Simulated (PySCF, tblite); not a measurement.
# K3N3H6: changes of charge, part 2 of 2

tblite 0.8.0 and PySCF 2.14.0. Atoms count from 0.

## 10. Single point (K₃N₃H₆): PBE0-D3(BJ)/ma-def2-SVP

Geometry: PBE-D3(BJ)/def2-SVP, that of another charge or spin state.

What the job is given:

```
{"job": {"kind": "sp", "xc": "PBE0", "basis": "ma-def2-SVP", "d3": "d3bj", "grid": 2}, "charge": 0, "multiplicity": 1}
K     -2.320979    -0.900254    -0.811163
N     -2.255434     0.508697     1.467834
K      0.171689     1.390237     2.198058
N      2.437994     0.951846     0.828994
K      2.152031    -0.482518    -1.425547
N     -0.184722    -1.458306    -2.324947
H     -2.924407     1.302142     1.414171
H     -2.678073    -0.044133     2.239769
H      3.147087     0.509403     1.446510
H      2.906944     1.854833     0.617842
H     -0.107077    -2.485790    -2.460684
H     -0.349775    -1.149672    -3.303416
```

The program printed:

```text
coarse grid: 14144 points
cycle   1  E = -1966.3654747802  dE = -3.210e-01  |g| = 1.094e+00  |ddm| = 3.019e+00
cycle   2  E = -1963.6216713382  dE =  2.744e+00  |g| = 2.836e+00  |ddm| = 5.954e+00
cycle   3  E = -1966.6570186226  dE = -3.035e+00  |g| = 2.406e-01  |ddm| = 5.416e+00
cycle   4  E = -1966.6763119503  dE = -1.929e-02  |g| = 3.088e-02  |ddm| = 3.918e-01
cycle   5  E = -1966.6765519047  dE = -2.400e-04  |g| = 7.679e-03  |ddm| = 1.553e-01
cycle   6  E = -1966.6765578060  dE = -5.901e-06  |g| = 6.141e-03  |ddm| = 1.757e-02
cycle   7  E = -1966.6765662617  dE = -8.456e-06  |g| = 1.494e-03  |ddm| = 6.974e-03
final grid: 103248 points
cycle   8  E = -1966.6621725982  dE = -2.665e-05  |g| = 8.065e-03  |ddm| = 2.239e-02
cycle   9  E = -1966.6621378645  dE =  3.473e-05  |g| = 1.460e-02  |ddm| = 2.527e-02
cycle  10  E = -1966.6621882237  dE = -5.036e-05  |g| = 1.246e-04  |ddm| = 1.627e-02
cycle  11  E = -1966.6621882292  dE = -5.446e-09  |g| = 5.321e-05  |ddm| = 4.841e-04
converged SCF energy = -1966.6621882292
```

Run time: 11 s. Hardware: 1 thread of Arm Neoverse N1, shared host; peak memory 0.6 GiB.

## 11. Single point (K3N3H6+ (doublet)): PBE0-D3(BJ)/ma-def2-SVP

Geometry: PBE-D3(BJ)/def2-SVP.

The job, as its differences from that of step 10:

```diff
@@ -1,2 +1,2 @@
-{"job": {"kind": "sp", "xc": "PBE0", "basis": "ma-def2-SVP", "d3": "d3bj", "grid": 2}, "charge": 0, "multiplicity": 1}
+{"job": {"kind": "sp", "xc": "PBE0", "basis": "ma-def2-SVP", "d3": "d3bj", "grid": 2}, "charge": 1, "multiplicity": 2}
 K     -2.320979    -0.900254    -0.811163
```

The program printed:

```text
final grid: 103248 points
cycle   1  E = -1966.4565546601  dE =  1.097e-08  |g| = 1.324e-04  |ddm| = 1.920e-04
cycle   2  E = -1966.4565543414  dE =  3.187e-07  |g| = 7.200e-04  |ddm| = 1.066e-03
cycle   3  E = -1966.4565546716  dE = -3.301e-07  |g| = 8.989e-06  |ddm| = 8.848e-04
cycle   4  E = -1966.4565546716  dE = -2.183e-11  |g| = 6.706e-06  |ddm| = 5.427e-06
converged SCF energy = -1966.4565546716
```

Wall time 82 s (1 thread of Arm Neoverse N1, shared host); peak memory 0.65 GiB.

## 12. Single point (K3N3H6): PBE0-D3(BJ)/ma-def2-SVP in acetonitrile

Geometry: PBE-D3(BJ)/def2-SVP.

What the job is given:

```
{"job": {"kind": "sp", "xc": "PBE0", "basis": "ma-def2-SVP", "d3": "d3bj", "grid": 2, "solvent": "acetonitrile"}, "charge": 0, "multiplicity": 1}
K     -2.219589    -0.876802    -0.768231
N     -2.308469     0.520173     1.499116
K      0.147910     1.368011     2.107382
N      2.458646     0.985772     0.833019
K      2.091847    -0.456423    -1.379330
N     -0.159698    -1.501719    -2.352282
H     -2.988817     1.304166     1.461483
H     -2.709270    -0.039286     2.277587
H      3.167189     0.543770     1.451374
H      2.931388     1.886816     0.622631
H     -0.082993    -2.529801    -2.480719
H     -0.335767    -1.203106    -3.331601
```

The program printed:

```text
final grid: 103248 points
cycle   1  E = -1966.6725165812  dE = -4.452e-04  |g| = 7.448e-03  |ddm| = 3.278e-01
cycle   2  E = -1966.6725365005  dE = -1.992e-05  |g| = 3.187e-03  |ddm| = 2.271e-02
cycle   3  E = -1966.6725386596  dE = -2.159e-06  |g| = 1.682e-03  |ddm| = 7.882e-03
cycle   4  E = -1966.6725393049  dE = -6.452e-07  |g| = 4.817e-04  |ddm| = 2.981e-03
cycle   5  E = -1966.6725393939  dE = -8.899e-08  |g| = 6.109e-05  |ddm| = 1.273e-03
cycle   6  E = -1966.6725393954  dE = -1.523e-09  |g| = 6.732e-06  |ddm| = 1.313e-04
converged SCF energy = -1966.6725393954
```

It took 11 s on 1 thread of Arm Neoverse N1, shared host; peak memory 0.64 GiB.

## 13. Single point (K3N3H6+ (doublet)): PBE0-D3(BJ)/ma-def2-SVP in acetonitrile

Geometry: PBE-D3(BJ)/def2-SVP.

What the job is given:

```
{"job": {"kind": "sp", "xc": "PBE0", "basis": "ma-def2-SVP", "d3": "d3bj", "grid": 2, "solvent": "acetonitrile"}, "charge": 1, "multiplicity": 2}
K     -2.320979    -0.900254    -0.811163
N     -2.255434     0.508697     1.467834
K      0.171689     1.390237     2.198058
N      2.437994     0.951846     0.828994
K      2.152031    -0.482518    -1.425547
N     -0.184722    -1.458306    -2.324947
H     -2.924407     1.302142     1.414171
H     -2.678073    -0.044133     2.239769
H      3.147087     0.509403     1.446510
H      2.906944     1.854833     0.617842
H     -0.107077    -2.485790    -2.460684
H     -0.349775    -1.149672    -3.303416
```

The program printed:

```text
final grid: 103248 points
cycle   1  E = -1966.5123590009  dE = -5.666e-05  |g| = 2.583e-03  |ddm| = 1.060e-01
cycle   2  E = -1966.5123562546  dE =  2.746e-06  |g| = 3.597e-03  |ddm| = 8.224e-03
cycle   3  E = -1966.5123581428  dE = -1.888e-06  |g| = 3.019e-03  |ddm| = 7.298e-03
cycle   4  E = -1966.5123628045  dE = -4.662e-06  |g| = 5.885e-04  |ddm| = 3.997e-03
cycle   5  E = -1966.5123629762  dE = -1.717e-07  |g| = 2.396e-04  |ddm| = 9.645e-04
cycle   6  E = -1966.5123629926  dE = -1.644e-08  |g| = 2.039e-04  |ddm| = 3.647e-04
cycle   7  E = -1966.5123630009  dE = -8.299e-09  |g| = 1.685e-04  |ddm| = 1.394e-04
cycle   8  E = -1966.5123630230  dE = -2.210e-08  |g| = 6.325e-05  |ddm| = 5.250e-04
cycle   9  E = -1966.5123630268  dE = -3.787e-09  |g| = 3.705e-06  |ddm| = 3.201e-04
converged SCF energy = -1966.5123630268
```

Wall time 23 s (1 thread of Arm Neoverse N1, shared host); peak memory 0.64 GiB.

## 14. Changes of charge: PBE0-D3(BJ)/ma-def2-SVP

This step combines the energies above: geometries from PBE-D3(BJ)/def2-SVP, zero-point and thermal terms from GFN2-xTB.

What the job is given:

```
{"job": {"kind": "rx", "dirs": [1], "deep": 3, "geom": {"xc": "PBE", "basis": "def2-SVP", "d3": "d3bj", "grid": 1}, "level": {"xc": "PBE0", "basis": "ma-def2-SVP", "d3": "d3bj", "solvents": ["acetonitrile"]}}, "charge": 0, "multiplicity": 1}
K     -2.219589    -0.876802    -0.768231
N     -2.308469     0.520173     1.499116
K      0.147910     1.368011     2.107382
N      2.458646     0.985772     0.833019
K      2.091847    -0.456423    -1.379330
N     -0.159698    -1.501719    -2.352282
H     -2.988817     1.304166     1.461483
H     -2.709270    -0.039286     2.277587
H      3.167189     0.543770     1.451374
H      2.931388     1.886816     0.622631
H     -0.082993    -2.529801    -2.480719
H     -0.335767    -1.203106    -3.331601
```

Output (the driver's rows laid out field by field):

```text
ionisation and electron attachment, PBE0-D3(BJ)/ma-def2-SVP // PBE-D3(BJ)/def2-SVP

row 1
  change                  oxidation
  charge                  1
  multiplicity            2
  vertical_ev             5.6541
  vertical_s2             0.768
  formula                 H6K3N3
  kept                    yes
  pieces                  1
  point_group             D3h
  adiabatic_electronic_ev 5.6365
  adiabatic_ev            5.6444
  free_energy_ev          5.6445
  s2                      0.768
  bonds_moved             0 2 4.349 4.529; 0 4 4.375 4.534; 2 4 4.389 4.534; 3 4 2.666 2.687
  vertical_back_ev        5.5956
  relaxation_parent_ev    0.0409
  relaxation_ion_ev       0.0176
  reorganisation_ev       0.0585
  solution                solvent acetonitrile, absolute_potential_v 4.3666, solvation_parent_kj -23.23, solvation_ion_kj -146.52
```

Run time: 12 min. Hardware: 1 thread of Arm Neoverse N1, shared host; peak memory 0.64 GiB.

Energy taken up on oxidation, or given off on reduction (eV; adiabatic with zero-point energy):

| change | product | vertical | adiabatic | free energy | reorganisation | ⟨S²⟩ |
| --- | --- | --- | --- | --- | --- | --- |
| oxidation (multiplicity 2) | H6K3N3 | 5.65 | 5.64 | 5.64 | 0.06 | 0.77 |

## 15. Single point (K3N3H6): HSE06/ma-def2-SVP

Geometry: PBE-D3(BJ)/def2-SVP.

The job, as its differences from that of step 14:

```diff
@@ -1,2 +1,2 @@
-{"job": {"kind": "rx", "dirs": [1], "deep": 3, "geom": {"xc": "PBE", "basis": "def2-SVP", "d3": "d3bj", "grid": 1}, "level": {"xc": "PBE0", "basis": "ma-def2-SVP", "d3": "d3bj", "solvents": ["acetonitrile"]}}, "charge": 0, "multiplicity": 1}
+{"job": {"kind": "sp", "xc": "HSE06", "basis": "ma-def2-SVP", "grid": 2}, "charge": 0, "multiplicity": 1}
 K     -2.219589    -0.876802    -0.768231
```

The program printed:

```text
coarse grid: 14144 points
cycle   1  E = -1966.4333914245  dE = -2.672e-01  |g| = 1.101e+00  |ddm| = 3.033e+00
cycle   2  E = -1963.0655038251  dE =  3.368e+00  |g| = 3.035e+00  |ddm| = 6.449e+00
cycle   3  E = -1966.7248957301  dE = -3.659e+00  |g| = 2.587e-01  |ddm| = 6.001e+00
cycle   4  E = -1966.7476749800  dE = -2.278e-02  |g| = 3.430e-02  |ddm| = 4.440e-01
cycle   5  E = -1966.7479555121  dE = -2.805e-04  |g| = 6.587e-03  |ddm| = 1.834e-01
cycle   6  E = -1966.7479655567  dE = -1.004e-05  |g| = 2.117e-03  |ddm| = 2.868e-02
cycle   7  E = -1966.7479666859  dE = -1.129e-06  |g| = 1.101e-03  |ddm| = 3.701e-03
final grid: 103248 points
cycle   8  E = -1966.7290188957  dE = -3.184e-05  |g| = 7.393e-03  |ddm| = 3.482e-02
cycle   9  E = -1966.7289818513  dE =  3.704e-05  |g| = 1.465e-02  |ddm| = 2.572e-02
cycle  10  E = -1966.7290324686  dE = -5.062e-05  |g| = 1.464e-04  |ddm| = 1.764e-02
cycle  11  E = -1966.7290324738  dE = -5.170e-09  |g| = 6.195e-05  |ddm| = 8.501e-04
converged SCF energy = -1966.7290324738
```

It took 27 s on 1 thread of Arm Neoverse N1, shared host; peak memory 0.61 GiB.

## 16. Single point (K3N3H6+ (doublet)): HSE06/ma-def2-SVP

Geometry: PBE-D3(BJ)/def2-SVP, that of another charge or spin state.

The job, as its differences from that of step 15:

```diff
@@ -1,2 +1,2 @@
-{"job": {"kind": "sp", "xc": "HSE06", "basis": "ma-def2-SVP", "grid": 2}, "charge": 0, "multiplicity": 1}
+{"job": {"kind": "sp", "xc": "HSE06", "basis": "ma-def2-SVP", "grid": 2}, "charge": 1, "multiplicity": 2}
 K     -2.219589    -0.876802    -0.768231
```

The program printed:

```text
final grid: 103248 points
cycle   1  E = -1966.5230318024  dE =  3.400e-07  |g| = 6.849e-04  |ddm| = 1.146e-03
cycle   2  E = -1966.5229842111  dE =  4.759e-05  |g| = 8.030e-03  |ddm| = 1.349e-02
cycle   3  E = -1966.5230321425  dE = -4.793e-05  |g| = 5.702e-05  |ddm| = 1.241e-02
cycle   4  E = -1966.5230321448  dE = -2.308e-09  |g| = 1.313e-05  |ddm| = 9.570e-05
converged SCF energy = -1966.5230321448
```

Run time: 3.4 min. Hardware: 1 thread of Arm Neoverse N1, shared host; peak memory 0.65 GiB.

## 17. Single point (K₃N₃H₆): HSE06/ma-def2-SVP

Geometry: PBE-D3(BJ)/def2-SVP, that of another charge or spin state.

What the job is given:

```
{"job": {"kind": "sp", "xc": "HSE06", "basis": "ma-def2-SVP", "grid": 2}, "charge": 0, "multiplicity": 1}
K     -2.320979    -0.900254    -0.811163
N     -2.255434     0.508697     1.467834
K      0.171689     1.390237     2.198058
N      2.437994     0.951846     0.828994
K      2.152031    -0.482518    -1.425547
N     -0.184722    -1.458306    -2.324947
H     -2.924407     1.302142     1.414171
H     -2.678073    -0.044133     2.239769
H      3.147087     0.509403     1.446510
H      2.906944     1.854833     0.617842
H     -0.107077    -2.485790    -2.460684
H     -0.349775    -1.149672    -3.303416
```

The program printed:

```text
coarse grid: 14144 points
cycle   1  E = -1966.4302818236  dE = -2.810e-01  |g| = 1.102e+00  |ddm| = 3.031e+00
cycle   2  E = -1962.8321369773  dE =  3.598e+00  |g| = 3.104e+00  |ddm| = 5.605e+00
cycle   3  E = -1966.7232778402  dE = -3.891e+00  |g| = 2.589e-01  |ddm| = 5.192e+00
cycle   4  E = -1966.7465668995  dE = -2.329e-02  |g| = 3.353e-02  |ddm| = 4.617e-01
cycle   5  E = -1966.7468310308  dE = -2.641e-04  |g| = 7.520e-03  |ddm| = 1.574e-01
cycle   6  E = -1966.7468380315  dE = -7.001e-06  |g| = 5.463e-03  |ddm| = 2.674e-02
cycle   7  E = -1966.7468447846  dE = -6.753e-06  |g| = 1.492e-03  |ddm| = 6.876e-03
final grid: 103248 points
cycle   8  E = -1966.7275816096  dE = -3.140e-05  |g| = 6.467e-03  |ddm| = 3.278e-02
cycle   9  E = -1966.7275532693  dE =  2.834e-05  |g| = 1.292e-02  |ddm| = 2.255e-02
cycle  10  E = -1966.7275920121  dE = -3.874e-05  |g| = 1.087e-04  |ddm| = 1.510e-02
cycle  11  E = -1966.7275920149  dE = -2.796e-09  |g| = 4.803e-05  |ddm| = 4.751e-04
converged SCF energy = -1966.7275920149
```

Run time: 27 s. Hardware: 1 thread of Arm Neoverse N1, shared host; peak memory 0.61 GiB.

## 18. Single point (K3N3H6+ (doublet)): HSE06/ma-def2-SVP

Geometry: PBE-D3(BJ)/def2-SVP.

The job, as its differences from that of step 17:

```diff
@@ -1,2 +1,2 @@
-{"job": {"kind": "sp", "xc": "HSE06", "basis": "ma-def2-SVP", "grid": 2}, "charge": 0, "multiplicity": 1}
+{"job": {"kind": "sp", "xc": "HSE06", "basis": "ma-def2-SVP", "grid": 2}, "charge": 1, "multiplicity": 2}
 K     -2.320979    -0.900254    -0.811163
```

The program printed:

```text
final grid: 103248 points
cycle   1  E = -1966.5236706420  dE =  3.800e-08  |g| = 2.477e-04  |ddm| = 4.189e-04
cycle   2  E = -1966.5236636669  dE =  6.975e-06  |g| = 3.007e-03  |ddm| = 5.071e-03
cycle   3  E = -1966.5236706799  dE = -7.013e-06  |g| = 2.541e-05  |ddm| = 4.672e-03
cycle   4  E = -1966.5236706803  dE = -4.611e-10  |g| = 6.401e-06  |ddm| = 4.177e-05
converged SCF energy = -1966.5236706803
```

It took 2.3 min on 1 thread of Arm Neoverse N1, shared host; peak memory 0.65 GiB.

## 19. Single point (K₃N₃H₆): HSE06/ma-def2-SVP in acetonitrile

Geometry: PBE-D3(BJ)/def2-SVP.

What the job is given:

```
{"job": {"kind": "sp", "xc": "HSE06", "basis": "ma-def2-SVP", "grid": 2, "solvent": "acetonitrile"}, "charge": 0, "multiplicity": 1}
K     -2.219589    -0.876802    -0.768231
N     -2.308469     0.520173     1.499116
K      0.147910     1.368011     2.107382
N      2.458646     0.985772     0.833019
K      2.091847    -0.456423    -1.379330
N     -0.159698    -1.501719    -2.352282
H     -2.988817     1.304166     1.461483
H     -2.709270    -0.039286     2.277587
H      3.167189     0.543770     1.451374
H      2.931388     1.886816     0.622631
H     -0.082993    -2.529801    -2.480719
H     -0.335767    -1.203106    -3.331601
```

The program printed:

```text
final grid: 103248 points
cycle   1  E = -1966.7378284773  dE = -4.469e-04  |g| = 8.080e-03  |ddm| = 3.507e-01
cycle   2  E = -1966.7378426510  dE = -1.417e-05  |g| = 5.094e-03  |ddm| = 3.487e-02
cycle   3  E = -1966.7378469736  dE = -4.323e-06  |g| = 3.367e-03  |ddm| = 8.077e-03
cycle   4  E = -1966.7378490036  dE = -2.030e-06  |g| = 2.491e-04  |ddm| = 5.932e-03
cycle   5  E = -1966.7378490053  dE = -1.694e-09  |g| = 4.862e-05  |ddm| = 7.030e-04
converged SCF energy = -1966.7378490053
```

It took 13 s on 1 thread of Arm Neoverse N1, shared host; peak memory 0.81 GiB.

## 20. Single point (K₃N₃H₆+ (doublet)): HSE06/ma-def2-SVP in acetonitrile

Geometry: PBE-D3(BJ)/def2-SVP.

What the job is given:

```
{"job": {"kind": "sp", "xc": "HSE06", "basis": "ma-def2-SVP", "grid": 2, "solvent": "acetonitrile"}, "charge": 1, "multiplicity": 2}
K     -2.320979    -0.900254    -0.811163
N     -2.255434     0.508697     1.467834
K      0.171689     1.390237     2.198058
N      2.437994     0.951846     0.828994
K      2.152031    -0.482518    -1.425547
N     -0.184722    -1.458306    -2.324947
H     -2.924407     1.302142     1.414171
H     -2.678073    -0.044133     2.239769
H      3.147087     0.509403     1.446510
H      2.906944     1.854833     0.617842
H     -0.107077    -2.485790    -2.460684
H     -0.349775    -1.149672    -3.303416
```

The program printed:

```text
final grid: 103248 points
cycle   1  E = -1966.5794708863  dE = -5.396e-05  |g| = 3.103e-03  |ddm| = 1.125e-01
cycle   2  E = -1966.5793701123  dE =  1.008e-04  |g| = 1.330e-02  |ddm| = 2.353e-02
cycle   3  E = -1966.5794445064  dE = -7.439e-05  |g| = 7.404e-03  |ddm| = 3.083e-02
cycle   4  E = -1966.5794764929  dE = -3.199e-05  |g| = 6.935e-04  |ddm| = 1.095e-02
cycle   5  E = -1966.5794764844  dE =  8.502e-09  |g| = 8.275e-04  |ddm| = 1.565e-03
cycle   6  E = -1966.5794765842  dE = -9.976e-08  |g| = 4.018e-04  |ddm| = 1.336e-03
cycle   7  E = -1966.5794766398  dE = -5.561e-08  |g| = 2.601e-04  |ddm| = 2.937e-04
cycle   8  E = -1966.5794766862  dE = -4.640e-08  |g| = 7.513e-05  |ddm| = 2.615e-04
cycle   9  E = -1966.5794766957  dE = -9.537e-09  |g| = 5.175e-06  |ddm| = 1.096e-04
converged SCF energy = -1966.5794766957
```

It took 29 s on 1 thread of Arm Neoverse N1, shared host; peak memory 0.76 GiB.

## 21. Changes of charge: HSE06/ma-def2-SVP

This step combines the energies above: geometries from PBE-D3(BJ)/def2-SVP, zero-point and thermal terms from GFN2-xTB.

What the job is given:

```
{"job": {"kind": "rx", "dirs": [1], "deep": 3, "geom": {"xc": "PBE", "basis": "def2-SVP", "d3": "d3bj", "grid": 1}, "level": {"xc": "HSE06", "basis": "ma-def2-SVP", "solvents": ["acetonitrile"]}}, "charge": 0, "multiplicity": 1}
K     -2.219589    -0.876802    -0.768231
N     -2.308469     0.520173     1.499116
K      0.147910     1.368011     2.107382
N      2.458646     0.985772     0.833019
K      2.091847    -0.456423    -1.379330
N     -0.159698    -1.501719    -2.352282
H     -2.988817     1.304166     1.461483
H     -2.709270    -0.039286     2.277587
H      3.167189     0.543770     1.451374
H      2.931388     1.886816     0.622631
H     -0.082993    -2.529801    -2.480719
H     -0.335767    -1.203106    -3.331601
```

Output (the driver's rows laid out field by field):

```text
ionisation and electron attachment, HSE06/ma-def2-SVP // PBE-D3(BJ)/def2-SVP

row 1
  change                  oxidation
  charge                  1
  multiplicity            2
  vertical_ev             5.6056
  vertical_s2             0.767
  formula                 H6K3N3
  kept                    yes
  pieces                  1
  point_group             D3h
  adiabatic_electronic_ev 5.5882
  adiabatic_ev            5.5961
  free_energy_ev          5.5962
  s2                      0.768
  bonds_moved             0 2 4.349 4.529; 0 4 4.375 4.534; 2 4 4.389 4.534; 3 4 2.666 2.687
  vertical_back_ev        5.549
  relaxation_parent_ev    0.0392
  relaxation_ion_ev       0.0174
  reorganisation_ev       0.0566
  solution                solvent acetonitrile, absolute_potential_v 4.3175, solvation_parent_kj -23.15, solvation_ion_kj -146.52
```

Wall time 7.2 min (1 thread of Arm Neoverse N1, shared host); peak memory 0.76 GiB.

Energy taken up on oxidation, or given off on reduction (eV; adiabatic with zero-point energy):

| change | product | vertical | adiabatic | free energy | reorganisation | ⟨S²⟩ |
| --- | --- | --- | --- | --- | --- | --- |
| oxidation (multiplicity 2) | H6K3N3 | 5.61 | 5.60 | 5.60 | 0.06 | 0.77 |

## 22. What came out

What follows sums up all 2 parts.

```
                                   quantity                                value
  strongest single infrared mode (GFN2-xTB)                3325 cm⁻¹, 739 km/mol
               zero-point energy (GFN2-xTB)                        41.4 kcal/mol
       rotational constants (main isotopes)                 0.89, 0.87, 0.44 GHz
ionisation energy (PBE0-D3(BJ)/ma-def2-SVP)  vertical 5.65 eV, adiabatic 5.64 eV
      ionisation energy (HSE06/ma-def2-SVP)  vertical 5.61 eV, adiabatic 5.60 eV
```

In words: All 30 modes are real, so the xTB geometry is a minimum. Unscaled tight-binding wavenumbers are off by several per cent, some by more. Its intensities can rank the bands wrongly. The optimisation took 13 steps and gained 0.168 eV; among the close pairs (by a distance rule), K2–K4 changed most, from 4.172 to 4.389 Å (PBE/def2-SVP). No frequency check was run at this level, so the end point may be a saddle. At PBE0-D3(BJ)/ma-def2-SVP, relaxation with the zero-point term after oxidation moves the energy taken up from 5.65 eV (vertical) to 5.64 eV (adiabatic, with zero-point energy).
